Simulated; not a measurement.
# Ba2Tl5V3O12 (P1): band structure with LDA

Aim: the band structure of Ba2Tl5V3O12 with LDA.

Program: an electronic-structure code. These are calculated values, not measurements. Logs are shortened: lines on timing, memory, paths and dates and some standing lists are left out, and cuts for length are marked.

## (1) Starting point

The typed cell holds 22 atoms: a = 6.061 Å, b = 6.112 Å, c = 14.126 Å, α = 95.24°, β = 99.31°, γ = 113.97°.

The cell was built by a generator and needn't be a form met in nature.

## (2) Band structure, LDA, collinear spin, ferromagnetic start

The input, input.yaml:

```yaml
crystal:
  lattice:
    - [6.0437, 0.09549, -0.45385]
    - [-2.57588, 5.5423, 0.02961]
    - [-1.21315, -2.06132, 13.92196]
  atoms:
    - { symbol: Ba, position: [0.88251, 0.01561, 0.4732] }
    - { symbol: Ba, position: [0.57886, 0.79688, 0.88922] }
    - { symbol: V, position: [0.26936, 0.1058, 0.98468], spin: 2.0 }
    - { symbol: V, position: [0.11629, 0.5582, 0.33914], spin: 2.0 }
    - { symbol: V, position: [0.60807, 0.30696, 0.66552], spin: 2.0 }
    - { symbol: Tl, position: [0.48361, 0.28991, 0.38373] }
    - { symbol: Tl, position: [0.08311, 0.07485, 0.74869] }
    - { symbol: Tl, position: [0.77279, 0.89398, 0.17719] }
    - { symbol: Tl, position: [0.29791, 0.66599, 0.60107] }
    - { symbol: Tl, position: [0.97201, 0.46636, 0.0474] }
    - { symbol: O, position: [0.02458, 0.05647, 0.04354] }
    - { symbol: O, position: [0.16369, 0.86975, 0.88754] }
    - { symbol: O, position: [0.33585, 0.37289, 0.93818] }
    - { symbol: O, position: [0.53308, 0.10242, 0.04892] }
    - { symbol: O, position: [0.42674, 0.67762, 0.40063] }
    - { symbol: O, position: [0.95197, 0.64202, 0.41211] }
    - { symbol: O, position: [0.00696, 0.24041, 0.32565] }
    - { symbol: O, position: [0.08373, 0.64865, 0.23032] }
    - { symbol: O, position: [0.8589, 0.33214, 0.61652] }
    - { symbol: O, position: [0.63673, 0.58163, 0.7239] }
    - { symbol: O, position: [0.56343, 0.0992, 0.74423] }
    - { symbol: O, position: [0.34984, 0.20226, 0.56862] }
hamiltonian:
  xc: lda
  pseudopotentials: { kind: paw }
magnetization:
  spin_polarized: true
kpoints:
  mp_grid: { grid: [5, 5, 2] }
  band_path:
    path:
      - [[0.0, 0.0, -0.5], [0.0, 0.0, 0.0], [0.0, 0.5, 0.0]]
      - [[0.0, 0.5, -0.5], [0.0, 0.0, 0.0], [0.5, -0.5, 0.0]]
      - [[0.5, -0.5, -0.5], [0.0, 0.0, 0.0], [0.5, 0.0, 0.0]]
      - [[0.5, 0.0, -0.5], [0.0, 0.0, 0.0]]
    npoints: 10
scf:
  occupations: { method: fermi_dirac, width: 0.05 }
  n_extra_bands: 55
output:
  forces: true
  stress: true
  eigenvalues: true
  fatbands: false
```

Potentials or basis: built-in PAW.

Started as:

```console
$ dft run input.yaml --threads 8 --pin off --max-ram 20480MiB --backend cpu --events-out ev --progress --plain --runs-dir out
```

What it wrote:

```text
Warning: RAYON_NUM_THREADS=8 ignored (pool sized by the plan → 8); use --threads N
scf.n_extra_bands = 55 over 98 filled bands (N_el = 196.0): the run solves 153 bands
Engine: dft, aarch64-unknown-linux-gnu
Pseudopotentials: kind: paw
Pseudopotential: Ba, paw, valence charge 10, recommended cutoff 420 eV (normal), Ba.paw
Pseudopotential: V, paw, valence charge 13, recommended cutoff 420 eV (normal), V.paw
Pseudopotential: Tl, paw, valence charge 13, recommended cutoff 420 eV (normal), Tl.paw
Pseudopotential: O, paw, valence charge 6, recommended cutoff 420 eV (normal), O.paw
Functional definition: SPW92
  exchange = slater_x
  correlation = pw_c
Crystal: 22 atoms, lattice volume = 464.658 Å³
Basis set: ecut = 420 eV, 9063 PW (Γ)
Bands: 153, of which v1, the nominal top of the filled ones, is band 98 counted from 1 (97 counted from 0)
Symmetry: 1 space group operations
Space group: P1 (ITA 1), of the structure as read, at distance tolerance 7.7e-5 Å
Magnetic group: BNS 1.1 (UNI 1), of the structure as read, at distance tolerance 7.7e-5 Å
k-points: 26 of 50 (time reversal used)
Non-local potential: Ba, projectors of the file, l = 0: 3, l = 1: 2, l = 2: 2, l = 3: 2
Non-local potential: V, projectors of the file, l = 0: 3, l = 1: 2, l = 2: 3, l = 3: 1
Non-local potential: Tl, projectors of the file, l = 0: 2, l = 1: 2, l = 2: 2, l = 3: 1
Non-local potential: O, projectors of the file, l = 0: 2, l = 1: 2, l = 2: 1
PAW form: soft (Blöchl's): semilocal exchange-correlation on the pseudo side does not see the compensation charge
PAW frozen core: Ba, regenerated for the run's functional, and the local potential with it (the file was generated under x = pbe(κ = 0.804, μ = 0.2195149727645171), c = pbe(β = 0.06672455060314922))
PAW frozen core: V, regenerated for the run's functional, and the local potential with it (the file was generated under x = pbe(κ = 0.804, μ = 0.2195149727645171), c = pbe(β = 0.06672455060314922))
PAW frozen core: Tl, regenerated for the run's functional, and the local potential with it (the file was generated under x = pbe(κ = 0.804, μ = 0.2195149727645171), c = pbe(β = 0.06672455060314922))
PAW frozen core: O, regenerated for the run's functional, and the local potential with it (the file was generated under x = pbe(κ = 0.804, μ = 0.2195149727645171), c = pbe(β = 0.06672455060314922))
[... 37 lines left out ...]
Free energy (F): -82548.750419 eV
Harris-Foulkes:  -82548.750419 eV  (|F-HF|=1.26e-8)
Internal energy: -82548.750419 eV  (E = F + TS)
E sigma→0 (E₀):  -82548.750419 eV
Fermi energy:    5.790083 eV
--- Per-component energies (eV) ---
  E_band       = -1435.426695
  E_kinetic    = 5070.533731
  E_local      = -17865.266258  (includes V_loc(G=0)·N_el)
  E_nonlocal   = 2190.113829
  E_hartree    = 7106.926690
  E_xc         = -2727.451018
  E_vxc        = -2587.725905  (∫ρ·V_xc dr)
  E_paw        = -64384.470751  (= ΣΔE_a)
  E_vpaw       = -2456.959443  (= ΣTr[D̂ρ^β])
  E_aug_tail   = 0.030334  (compensation charges beyond the density's cutoff)
  E_ewald      = -11941.225708
  E_core_change = 2.058734  (= ΣΔE_core)
  E_smearing   = -0.000000  (= −TS)
  E_closure    = 0.000000  (closes the sum)
  Σ components = -82548.750419   (vs F -82548.750419, Δ=0.00e0)
--- Forces (eV/Å), atoms counted from 1 ---
  atom   1  Ba     0.08611151     0.04681821    -0.08143971
  atom   2  Ba    -0.07913781     0.01641247    -0.00202389
  atom   3  V      0.01091382    -0.04119568    -0.17144290
  atom   4  V     -0.00683925    -0.03179613     0.04243888
  atom   5  V     -0.04664194    -0.03087812    -0.04460894
  atom   6  Tl    -0.15697327     0.24054840     0.22085761
[... 14 lines left out ...]
  atom  21  O     -0.12301969     0.32462939    -0.45287633
  atom  22  O      0.27211765     0.14068167     0.35861011
  max |Σ_I F_I| component: 1.19e-5 eV/Å
--- Stress (GPa, compression-positive) ---
       -5.771655       0.161213      -0.063138
        0.161213      -5.593056       0.043771
       -0.063138       0.043771      -5.487712
  P = ⅓ Tr σ = -5.6175 GPa (-56.175 kbar)
--- Band table (eV; the first three rows and the last of 52) ---
  k-point 0 ↑: bands = ["-58.6796", "-58.5580", "-58.5344", "-32.9832", "-32.9737", "-32.9322", "-32.8645", "-32.8591", "-32.8238", "-32.8083", "-32.8059", "-32.7932", "-21.0752", "-20.9979", "-11.8844", "-11.7096", "-11.6117", "-11.5688", "-11.3958", "-11.3442", "-11.2308", "-11.1879", "-11.1158", "-11.0905", "-11.0465", "-11.0013", "-6.2743", "-6.2567", "-6.1945", "-6.1469", "-6.1373", "-6.0818", "-5.0870", "-5.0724", "-5.0436", "-5.0211", "-4.9988", "-4.9912", "-4.9655", "-4.9318", "-4.8967", "-4.8734", "-4.8648", "-4.8610", "-4.8566", "-4.8551", "-4.8456", "-4.8376", "-4.8313", "-4.8171", "-4.8118", "-4.7881", "-4.7666", "-4.7421", "-4.7302", "-4.6907", "-4.6862", "-0.4632", "-0.2612", "-0.0645", "0.1203", "0.5340", "1.1317", "1.2081", "1.3237", "1.3484", "1.3971", "1.4297", "1.4613", "1.5443", "1.5652", "1.6446", "1.6910", "1.7520", "1.9062", "1.9804", "2.0913", "2.1782", "2.2258", "2.3438", "2.4585", "2.5696", "2.6013", "2.7192", "2.8270", "2.9479", "2.9789", "3.1374", "3.3398", "3.5448", "3.5969", "3.6500", "3.7215", "3.7684", "3.8162", "3.9579", "4.0991", "4.2052", "7.3615", "7.5482", "7.6597", "7.8145", "7.8926", "7.9139", "8.3330", "8.3730", "8.6441", "8.7021", "8.7393", "8.9479", "8.9697", "9.1337", "9.2415", "9.3427", "9.3603", "9.4155", "9.5321", "9.6100", "9.7435", "9.8452", "9.9098", "10.0374", "10.3359", "10.4088", "10.4527", "10.6344", "10.7639", "11.1725", "11.2166", "11.5286", "11.6247", "11.7912", "11.9183", "12.1588", "12.3797", "12.6318", "12.7508", "12.9105", "13.2552", "13.4312", "13.6369", "14.0053", "14.1380", "14.2025", "14.2395", "14.2737", "14.3578", "14.3785", "14.4931", "14.5165", "14.5285", "14.6504", "14.6963"]
  k-point 1 ↑: bands = ["-58.6796", "-58.5580", "-58.5344", "-32.9832", "-32.9737", "-32.9322", "-32.8645", "-32.8591", "-32.8238", "-32.8083", "-32.8059", "-32.7932", "-21.0752", "-20.9979", "-11.8844", "-11.7093", "-11.6125", "-11.5685", "-11.3958", "-11.3437", "-11.2309", "-11.1877", "-11.1182", "-11.0889", "-11.0462", "-11.0013", "-6.2743", "-6.2568", "-6.1940", "-6.1468", "-6.1370", "-6.0828", "-5.0870", "-5.0724", "-5.0436", "-5.0210", "-4.9988", "-4.9914", "-4.9656", "-4.9320", "-4.8965", "-4.8729", "-4.8639", "-4.8611", "-4.8578", "-4.8555", "-4.8437", "-4.8398", "-4.8308", "-4.8170", "-4.8115", "-4.7881", "-4.7665", "-4.7420", "-4.7302", "-4.6907", "-4.6863", "-0.4494", "-0.2910", "-0.0819", "0.1888", "0.5041", "1.0853", "1.2114", "1.3259", "1.3555", "1.3942", "1.4392", "1.4989", "1.5302", "1.5708", "1.6535", "1.7058", "1.7349", "1.8713", "2.0579", "2.0837", "2.1724", "2.1956", "2.3251", "2.4757", "2.5430", "2.6206", "2.6859", "2.8277", "2.9040", "3.0124", "3.1554", "3.3944", "3.5662", "3.5899", "3.6288", "3.6987", "3.7825", "3.7884", "3.9718", "4.1201", "4.1818", "7.3736", "7.5162", "7.6603", "7.7974", "7.8860", "7.9820", "8.2614", "8.4710", "8.5522", "8.7703", "8.8108", "8.9059", "9.0303", "9.1141", "9.2138", "9.2621", "9.3398", "9.5052", "9.5309", "9.6287", "9.7508", "9.8289", "9.9074", "10.0360", "10.2660", "10.3651", "10.4445", "10.6486", "10.7232", "10.9664", "11.1598", "11.4048", "11.7191", "11.8541", "12.0035", "12.2681", "12.6010", "12.7844", "12.9565", "13.0089", "13.2140", "13.4091", "13.6150", "13.8984", "13.9806", "14.1149", "14.2179", "14.2572", "14.3063", "14.3392", "14.4326", "14.4955", "14.5434", "14.6012", "14.7312"]
  k-point 2 ↑: bands = ["-58.6796", "-58.5580", "-58.5344", "-32.9832", "-32.9737", "-32.9322", "-32.8645", "-32.8591", "-32.8238", "-32.8083", "-32.8060", "-32.7932", "-21.0750", "-20.9976", "-11.9008", "-11.7174", "-11.6155", "-11.5334", "-11.4010", "-11.3464", "-11.2239", "-11.1811", "-11.1130", "-11.0907", "-11.0438", "-11.0173", "-6.2737", "-6.2528", "-6.1903", "-6.1519", "-6.1455", "-6.0689", "-5.0852", "-5.0753", "-5.0451", "-5.0196", "-5.0002", "-4.9915", "-4.9660", "-4.9325", "-4.8946", "-4.8747", "-4.8692", "-4.8636", "-4.8596", "-4.8534", "-4.8463", "-4.8396", "-4.8329", "-4.8166", "-4.8105", "-4.7914", "-4.7671", "-4.7447", "-4.7329", "-4.7007", "-4.6857", "-0.4505", "-0.3281", "-0.1883", "0.0388", "0.2879", "1.1757", "1.2632", "1.2928", "1.3335", "1.3785", "1.4290", "1.5279", "1.5578", "1.5742", "1.6612", "1.7188", "1.8148", "1.9144", "1.9917", "2.1028", "2.2293", "2.3338", "2.4684", "2.5063", "2.5639", "2.6609", "2.7566", "2.8141", "3.0244", "3.1470", "3.2974", "3.3457", "3.5322", "3.6105", "3.6639", "3.7178", "3.7773", "3.8217", "3.9339", "4.1108", "4.1897", "7.4173", "7.5607", "7.6767", "7.8029", "7.8348", "7.9162", "8.2393", "8.3165", "8.4969", "8.5886", "8.8379", "8.8698", "8.9606", "9.0327", "9.1425", "9.2362", "9.3281", "9.3968", "9.4466", "9.4800", "9.6849", "9.7235", "9.8609", "9.9416", "10.1082", "10.2920", "10.4763", "10.6349", "10.9101", "10.9878", "11.3436", "11.6302", "11.7534", "11.7959", "11.8926", "12.1119", "12.5433", "12.6390", "12.7276", "13.0173", "13.2835", "13.5022", "13.6487", "13.9430", "14.0932", "14.1824", "14.2745", "14.3143", "14.3540", "14.4165", "14.4796", "14.4995", "14.5501", "14.6166", "14.6753"]
  k-point 25 ↓: bands = ["-58.6796", "-58.5580", "-58.5344", "-32.9832", "-32.9737", "-32.9322", "-32.8646", "-32.8591", "-32.8238", "-32.8083", "-32.8060", "-32.7932", "-21.0737", "-20.9970", "-11.8640", "-11.7189", "-11.5886", "-11.5339", "-11.4507", "-11.3044", "-11.2373", "-11.2022", "-11.1306", "-11.0948", "-11.0860", "-11.0074", "-6.2638", "-6.2066", "-6.1903", "-6.1411", "-6.0930", "-6.0595", "-5.0886", "-5.0760", "-5.0416", "-5.0274", "-5.0104", "-4.9903", "-4.9733", "-4.9373", "-4.8921", "-4.8844", "-4.8707", "-4.8653", "-4.8571", "-4.8511", "-4.8494", "-4.8415", "-4.8375", "-4.8169", "-4.8067", "-4.7906", "-4.7684", "-4.7444", "-4.7366", "-4.7022", "-4.6857", "-0.5390", "-0.4637", "-0.3134", "-0.0806", "0.1618", "1.1715", "1.2370", "1.2891", "1.3581", "1.3968", "1.4555", "1.4907", "1.5452", "1.6137", "1.6548", "1.7885", "1.8679", "2.0572", "2.1582", "2.2147", "2.2617", "2.3331", "2.4257", "2.5696", "2.5986", "2.7159", "2.8451", "2.9015", "3.0257", "3.1153", "3.3080", "3.4071", "3.5265", "3.5661", "3.6397", "3.6979", "3.7963", "3.8328", "3.9062", "4.1776", "4.2873", "7.3293", "7.5486", "7.6664", "7.7615", "7.8008", "7.9770", "8.1435", "8.3174", "8.4060", "8.5162", "8.6115", "8.7165", "8.8990", "8.9777", "9.0558", "9.2044", "9.2600", "9.3449", "9.4396", "9.4855", "9.6564", "9.7573", "9.7755", "10.0247", "10.1520", "10.3409", "10.4523", "10.5930", "10.9311", "11.0336", "11.3974", "11.4864", "11.6306", "11.9736", "12.1231", "12.3913", "12.5795", "12.7903", "12.8560", "13.0977", "13.2618", "13.6162", "13.7871", "13.9311", "14.0460", "14.1066", "14.1834", "14.2843", "14.3299", "14.3554", "14.3847", "14.5204", "14.5511", "14.6524", "14.7410"]
```

It took 5.4 min on 8 threads of Arm Neoverse V1, shared host; peak memory 6.7 GiB.

Results:

```
Free energy             : -82548.7504 eV
Pressure                : -5.6 GPa
Largest force           : 0.684 eV/Å
Band gap on the k mesh  : 2.90 eV, indirect (least direct gap 2.92 eV)
Band gap along the path : 2.81 eV, direct
Net moment              : 0.00 μB per cell
Absolute moment         : 0.00 μB per cell
```

Forces on the atoms (eV/Å):
```
Ba   0.086  0.047 -0.081
Ba  -0.079  0.016 -0.002
V    0.011 -0.041 -0.171
V   -0.007 -0.032  0.042
V   -0.047 -0.031 -0.045
Tl  -0.157  0.241  0.221
Tl   0.134 -0.079  0.176
Tl   0.199  0.278 -0.067
Tl   0.039 -0.102  0.037
Tl   0.013 -0.226  0.183
O    0.264  0.155 -0.302
O    0.000  0.574  0.372
O    0.057 -0.512  0.161
O   -0.365  0.062 -0.391
O   -0.356 -0.286 -0.167
O    0.354 -0.105 -0.333
O   -0.004  0.432  0.087
O    0.023 -0.323  0.436
O   -0.383 -0.124  0.211
O    0.068 -0.410 -0.274
O   -0.123  0.325 -0.453
O    0.272  0.141  0.359
```

Stress tensor (GPa, compression positive):
```
-5.77  0.16 -0.06
 0.16 -5.59  0.04
-0.06  0.04 -5.49
```

Levels at the corners of the path, in eV from the valence-band top:
Spin up:
| point | band 94 | band 95 | band 96 | band 97 | band 98 | band 99 | band 100 | band 101 | band 102 | band 103 |
| --- | --- | --- | --- | --- | --- | --- | --- | --- | --- | --- |
| X | -0.55 | -0.55 | -0.36 | -0.22 | -0.15 | 3.04 | 3.18 | 3.32 | 3.46 | 3.55 |
| Γ | -0.57 | -0.52 | -0.38 | -0.24 | -0.13 | 3.02 | 3.21 | 3.32 | 3.48 | 3.56 |
| Y | -0.53 | -0.50 | -0.42 | -0.16 | -0.11 | 3.07 | 3.30 | 3.36 | 3.38 | 3.53 |
| L | -0.54 | -0.52 | -0.41 | -0.16 | -0.09 | 3.14 | 3.28 | 3.39 | 3.43 | 3.49 |
| Γ | -0.57 | -0.52 | -0.38 | -0.24 | -0.13 | 3.02 | 3.21 | 3.32 | 3.48 | 3.56 |
| Z | -0.55 | -0.46 | -0.39 | -0.13 | 0.00 | 2.81 | 3.24 | 3.32 | 3.47 | 3.51 |
| N | -0.55 | -0.48 | -0.37 | -0.13 | -0.02 | 2.93 | 3.25 | 3.27 | 3.43 | 3.52 |
| Γ | -0.57 | -0.52 | -0.38 | -0.24 | -0.13 | 3.02 | 3.21 | 3.32 | 3.48 | 3.56 |
| M | -0.53 | -0.43 | -0.39 | -0.24 | -0.04 | 3.13 | 3.27 | 3.35 | 3.39 | 3.46 |
| R | -0.51 | -0.44 | -0.40 | -0.25 | -0.01 | 2.98 | 3.33 | 3.35 | 3.43 | 3.49 |
| Γ | -0.57 | -0.52 | -0.38 | -0.24 | -0.13 | 3.02 | 3.21 | 3.32 | 3.48 | 3.56 |
Spin down:
| point | band 96 | band 97 | band 98 | band 99 | band 100 | band 101 |
| --- | --- | --- | --- | --- | --- | --- |
| X | -0.36 | -0.22 | -0.15 | 3.04 | 3.18 | 3.32 |
| Γ | -0.38 | -0.24 | -0.13 | 3.02 | 3.21 | 3.32 |
| Y | -0.42 | -0.16 | -0.11 | 3.07 | 3.30 | 3.36 |
| L | -0.41 | -0.16 | -0.09 | 3.14 | 3.28 | 3.39 |
| Γ | -0.38 | -0.24 | -0.13 | 3.02 | 3.21 | 3.32 |
| Z | -0.39 | -0.13 | 0.00 | 2.81 | 3.24 | 3.32 |
| N | -0.37 | -0.13 | -0.02 | 2.93 | 3.25 | 3.27 |
| Γ | -0.38 | -0.24 | -0.13 | 3.02 | 3.21 | 3.32 |
| M | -0.39 | -0.24 | -0.04 | 3.13 | 3.27 | 3.35 |
| R | -0.40 | -0.25 | -0.01 | 2.98 | 3.33 | 3.35 |
| Γ | -0.38 | -0.24 | -0.13 | 3.02 | 3.21 | 3.32 |

